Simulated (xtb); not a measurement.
# [C2H5GeO2]− (SMILES [CH3][GeH2][C](=O)[O-]) at GFN2-xTB

Aim: the energy change on altering one bond length of [C2H5GeO2]− at GFN2-xTB, from 2 runs. 

The calculation is run with xtb 6.7.1.

**1. The structure to begin with**

The species is [C2H5GeO2]− (10 atoms), meant as a singlet with charge -1. SMILES: `[CH3][GeH2][C](=O)[O-]`. Geometry: a GFN2-xTB relaxation, a rough one for these elements and not checked as a minimum. This is one conformer, not always the lowest.

Bond lengths: C1–Ge2 2.027 Å, Ge2–C3 2.252 Å, C3–O4 1.201 Å, C3–O5 1.202 Å, C1–H6 1.089 Å, C1–H7 1.087 Å, C1–H8 1.089 Å, Ge2–H9 1.595 Å, Ge2–H10 1.592 Å. Some angles: C1–Ge2–C3 115.0°, Ge2–C3–O4 110.9°, Ge2–C3–O5 109.9°, O4–C3–O5 139.2°, C1–Ge2–H9 97.2°, C1–Ge2–H10 97.2°, C3–Ge2–H9 124.5°, C3–Ge2–H10 122.3°, Ge2–C1–H6 110.6°, Ge2–C1–H7 111.8°.

**2. Energy and gradient at GFN2-xTB**

Contents of coord:

```
$coord
     -2.177229057226     -1.751114713384      0.769893320434  c
      1.289227854003     -0.135417774091      0.552385843489  ge
      1.570532484915      3.159055162537     -2.126055273771  c
      1.140714277869      5.113239845274     -1.053144369254  o
      2.043719906522      2.416222720208     -4.219040340362  o
     -3.570240669994     -0.392949650355      1.441879930351  h
     -2.188227263272     -3.361180268827      2.045874194304  h
     -2.788933403768     -2.400235637193     -1.084381542094  h
      1.817406305836      0.022034206613      3.515400817858  h
      2.863010667853     -2.669672788043      0.157187419046  h
$end
```

The run is started by

```bash
$ xtb --chrg -1 --uhf 0 --grad --json --gfn 2 -- coord | tee coord.out
```

Output:

```text
* xtb version 6.7.1
[...]
          :  # basis functions                  31          :
[...]
          :  # electrons                        30          :
[...]
          :  Hamiltonian                  GFN2-xTB          :
[...]
          :  net charge                         -1          :
          :  unpaired electrons                  0          :
[...]
   *** convergence criteria satisfied after 12 iterations ***
[...]
         ::                     SUMMARY                     ::
         :::::::::::::::::::::::::::::::::::::::::::::::::::::
         :: total energy             -17.120899650120 Eh    ::
         :: gradient norm              0.000436096684 Eh/a0 ::
         :: HOMO-LUMO gap              4.113687618606 eV    ::
         ::.................................................::
         :: SCC energy               -17.261086647566 Eh    ::
         :: -> isotropic ES            0.148585957130 Eh    ::
         :: -> anisotropic ES          0.007427854678 Eh    ::
         :: -> anisotropic XC          0.000936341160 Eh    ::
         :: -> dispersion             -0.006531917704 Eh    ::
         :: repulsion energy           0.140186997446 Eh    ::
         :: add. restraining           0.000000000000 Eh    ::
         :: total charge              -1.000000000000 e     ::
         :::::::::::::::::::::::::::::::::::::::::::::::::::::
[...]
        15        2.0000           -0.1746199              -4.7516 (HOMO)
        16                         -0.0234446              -0.6380 (LUMO)
[...]
     #   Z          covCN         q      C6AA      α(0)
     1   6 c        3.648    -0.144    23.645     6.986
     2  32 ge       3.413     0.094   176.166    24.142
     3   6 c        2.441     0.377    20.936     7.465
     4   8 o        0.857    -0.467    23.065     6.439
     5   8 o        0.858    -0.466    23.045     6.436
     6   1 h        0.925    -0.018     3.392     2.880
     7   1 h        0.925    -0.014     3.304     2.843
     8   1 h        0.925    -0.017     3.379     2.875
     9   1 h        0.902    -0.173     8.979     4.688
    10   1 h        0.903    -0.172     8.901     4.668
[...]
molecular dipole:
                 x           y           z       tot (Debye)
 q only:       -1.121      -1.535       0.928
   full:       -1.600      -1.713       0.918       6.397
molecular quadrupole (traceless):
[...]
          | TOTAL ENERGY              -17.120899650120 Eh   |
          | GRADIENT NORM               0.000436096684 Eh/α |
          | HOMO-LUMO GAP               4.113687618606 eV   |
           -------------------------------------------------
[...]
```

Standard error:

```text
normal termination of xtb
```

Run time: 0.043 s. Hardware: 1 thread of Intel Xeon Platinum 8259CL at 2.50GHz (Skylake/Cascade Lake), shared host.

**3. The distorted shape at the same level**

Contents of coord:

```
$coord
     -2.168430492390     -0.462996128616     -0.250944290994  c
      1.298026418840      1.152700810678     -0.468451767938  ge
      1.579331049751      4.447173747305     -3.146892885199  c
      1.149512842705      6.401358430042     -2.073981980681  o
      2.052518471358      3.704341304976     -5.239877951789  o
     -3.561442105158      0.895168934414      0.421042318923  h
     -2.188227263272     -3.361180268827      2.045874194304  h
     -2.780134838931     -1.112117052425     -2.105219153521  h
      1.826204870673      1.310152791381      2.494563206430  h
      2.871809232689     -1.381554203274     -0.863650192381  h
$end
```

The run is started by

```bash
$ xtb coord --json --grad --chrg -1 | tee xtb.out
```

Output:

```text
* xtb version 6.7.1
[...]
          :  # basis functions                  31          :
[...]
          :  # electrons                        30          :
[...]
          :  Hamiltonian                  GFN2-xTB          :
[...]
          :  net charge                         -1          :
          :  unpaired electrons                  0          :
[...]
   *** convergence criteria satisfied after 16 iterations ***
[...]
         ::                     SUMMARY                     ::
         :::::::::::::::::::::::::::::::::::::::::::::::::::::
         :: total energy             -17.019013545349 Eh    ::
         :: gradient norm              0.068990488066 Eh/a0 ::
         :: HOMO-LUMO gap              1.717346412692 eV    ::
         ::.................................................::
         :: SCC energy               -17.141698835044 Eh    ::
         :: -> isotropic ES            0.138914606506 Eh    ::
         :: -> anisotropic ES          0.009900698178 Eh    ::
         :: -> anisotropic XC          0.002873545335 Eh    ::
         :: -> dispersion             -0.007459362031 Eh    ::
         :: repulsion energy           0.122685289694 Eh    ::
         :: add. restraining           0.000000000000 Eh    ::
         :: total charge              -1.000000000000 e     ::
         :::::::::::::::::::::::::::::::::::::::::::::::::::::
[...]
        15        2.0000           -0.1930537              -5.2533 (HOMO)
        16                         -0.1299424              -3.5359 (LUMO)
[...]
     #   Z          covCN         q      C6AA      α(0)
     1   6 c        2.723    -0.089    30.218     8.999
     2  32 ge       3.413     0.099   176.034    24.133
     3   6 c        2.441     0.384    20.818     7.444
     4   8 o        0.857    -0.449    22.682     6.385
     5   8 o        0.858    -0.448    22.668     6.383
     6   1 h        0.925     0.007     2.939     2.681
     7   1 h        0.000    -0.223    31.602    10.279
     8   1 h        0.925     0.008     2.930     2.677
     9   1 h        0.902    -0.145     7.459     4.273
    10   1 h        0.903    -0.144     7.399     4.256
[...]
molecular dipole:
                 x           y           z       tot (Debye)
 q only:       -0.744      -1.914       1.340
   full:       -1.110      -1.930       1.235       6.471
molecular quadrupole (traceless):
[...]
          | TOTAL ENERGY              -17.019013545349 Eh   |
          | GRADIENT NORM               0.068990488066 Eh/α |
          | HOMO-LUMO GAP               1.717346412692 eV   |
           -------------------------------------------------
[...]
```

Standard error:

```text
normal termination of xtb
```

It took 0.047 s on 1 thread of Intel Xeon Platinum 8259CL at 2.50GHz (Skylake/Cascade Lake), shared host.

**4. Summary of results**

At GFN2-xTB:

| quantity | value |
| --- | --- |
| first shape: total energy | -17.12090 Eh |
| first shape: HOMO energy | -4.75 eV |
| first shape: LUMO energy | -0.64 eV |
| first shape: HOMO–LUMO gap | 4.11 eV |
| first shape: dispersion energy | -17.15 kJ/mol |
| first shape: largest force on an atom | 0.013 eV/Å |
| first shape: mean polarisability (D4 model) | 69.4 bohr³ |
| distorted shape: total energy | -17.01901 Eh |
| distorted shape: HOMO energy | -5.25 eV |
| distorted shape: LUMO energy | -3.54 eV |
| distorted shape: HOMO–LUMO gap | 1.72 eV |
| distorted shape: dispersion energy | -19.58 kJ/mol |
| distorted shape: largest force on an atom | 2.755 eV/Å |
| distorted shape: mean polarisability (D4 model) | 77.5 bohr³ |
| energy change with the C1–H7 bond stretched from 1.087 to 1.957 Å | 2.772 eV |

In words: With the C1–H7 bond stretched from 1.087 to 1.957 Å the energy rises by 2.77 eV (268 kJ/mol).
